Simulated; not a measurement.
# GeTe (SMILES [Ge][Te]) at CCSD/ANO-R1 (sfX2C)

What is the vertical ionisation energy of GeTe at CCSD/ANO-R1 (sfX2C)? 

Program for the calculation: unnamed code.

### Step 1. Starting point

GeTe has 2 atoms, charge 0, and is taken as a singlet. As SMILES, `[Ge][Te]`. The bond length is the measured one.

Bond lengths: Ge1–Te2 2.340 Å.

### Step 2. Energy and gradient at CCSD/ANO-R1 (sfX2C)

run.yaml reads:

```yaml
crystal:
  periodic: [false, false, false]
  atoms:
    - {symbol: Ge, position_ang: [0.000000, 0.000000, 0.000000]}
    - {symbol: Te, position_ang: [0.000000, 0.000000, 2.340165]}
basis:
  gaussian: {orbitals: ANO-R1.json}
total_charge: 0
hamiltonian: {pseudopotentials: {relativity: scalar}}
correlation: {method: ccsd, frozen_orbitals: {Ge: 9, Te: 18}}
output: {forces: true}
```

The basis set ANO-R1 is read from a file made from the Basis Set Exchange's data (not shown).

Run with:

```sh
$ dft run run.yaml --threads 1 --pin off --max-ram 2610MiB --events-out events.jsonl --progress --plain --runs-dir runs
```

What it wrote (excerpt; [...] marks lines left out):

```text
Warning: RAYON_NUM_THREADS=1 ignored (pool sized by the plan → 1); use --threads N
Functional definition: HF
  name "HF"
[...]
787 factors; integrals over basis functions are off by at most 6.5e-4 eV
[...]
mean field -241863.62749110 eV, -8888.3243692432 hartree, gradient 7.0e-7 eV, S^2 0.000000; 0 other end points of the search recorded, 0 dependent functions left out; unrestricted orbitals would lower it
27 core orbitals not correlated: weight in the atoms' cores, before any rotation towards them, 1.000 or more for the frozen orbitals, at most 0.000 for the correlated occupied ones
reference -241863.62749110 eV, -8888.3243692432 hartree; 15, 15 occupied and 40, 40 virtual orbitals, 787 factors
second order -24.57655390 eV of doubles, -0.00000000 eV of singles
cycle   1  -22.22569267 eV  change     2.4e0 eV  update   1.4e-1
[...]
cycle  11  -22.90415251 eV  change   -1.6e-6 eV  update   9.9e-7
[...]
Total energy: -241886.53164361 eV, -8889.1660813228 hartree
Relativity: scalar
Atom 0 at     0.000000     0.000000     0.000000 Å, force    -0.000000     0.000000    -0.081790 eV/Å
Atom 1 at     0.000000     0.000000     2.340165 Å, force     0.000000     0.000000     0.081790 eV/Å
Dipole moment:    -0.000000    -0.000000    -0.173163 e Å
```

It took 15 s on 1 thread of Arm Neoverse V2, shared host; peak memory 0.25 GiB.

### Step 3. The doublet cation, same level

run.yaml reads:

```yaml
crystal:
  periodic: [false, false, false]
  atoms:
    - {symbol: Ge, position_ang: [0.000000, 0.000000, 0.000000]}
    - {symbol: Te, position_ang: [0.000000, 0.000000, 2.340165]}
basis:
  gaussian: {orbitals: ANO-R1.json}
total_charge: 1
magnetization: {spin_polarized: true, initial_magnetization: 1}
output: {forces: true}
correlation: {method: ccsd, frozen_orbitals: {Ge: 9, Te: 18}}
hamiltonian: {pseudopotentials: {relativity: scalar}}
```

The basis set ANO-R1 is read from a file made from the Basis Set Exchange's data (not shown).

Run with:

```sh
$ dft run run.yaml --threads 1 --pin off --max-ram 2610MiB --events-out events.jsonl --progress --plain --runs-dir runs
```

What it wrote:

```text
Warning: RAYON_NUM_THREADS=1 ignored (pool sized by the plan → 1); use --threads N
[... 97 lines left out ...]
27 core orbitals not correlated: weight in the atoms' cores, before any rotation towards them, 1.000 or more for the frozen orbitals, at most 0.000 for the correlated occupied ones
[... 8 lines left out ...]
Total energy: -241877.70446484 eV, -8888.8416884863 hartree
[... 3 lines left out ...]
Dipole moment:     0.000000    -0.000000    -0.360320 e Å
```

It took 3.4 min on 1 thread of Arm Neoverse V2, shared host; peak memory 0.39 GiB.

### Step 4. Outcome

Level: CCSD/ANO-R1 (sfX2C), 27 core orbitals frozen.

| quantity | value |
| --- | --- |
| singlet GeTe: total energy | -8889.16608 Eh |
| singlet GeTe: dipole moment (correlated density) | 0.83 D |
| singlet GeTe: correlation energy (27 core orbitals frozen) | -841.7 mEh |
| singlet GeTe: T1 diagnostic | 0.020 |
| singlet GeTe: largest force on an atom | 0.082 eV/Å |
| doublet cation: total energy | -8888.84169 Eh |
| doublet cation: correlation energy (27 core orbitals frozen) | -811.0 mEh |
| doublet cation: ⟨S²⟩ | 0.775 |
| doublet cation: T1 diagnostic | 0.017 |
| doublet cation: largest force on an atom | 2.746 eV/Å |
| vertical ionisation energy (to the doublet cation) | 8.827 eV |

In words: Removing an electron at fixed nuclei costs 8.83 eV (204 kcal/mol). The T1 diagnostic (singlet GeTe) of 0.020 is above the customary mark of 0.02, so a single reference may not serve. The restricted solution (singlet GeTe) is unstable to spin breaking: an unrestricted one lies lower.
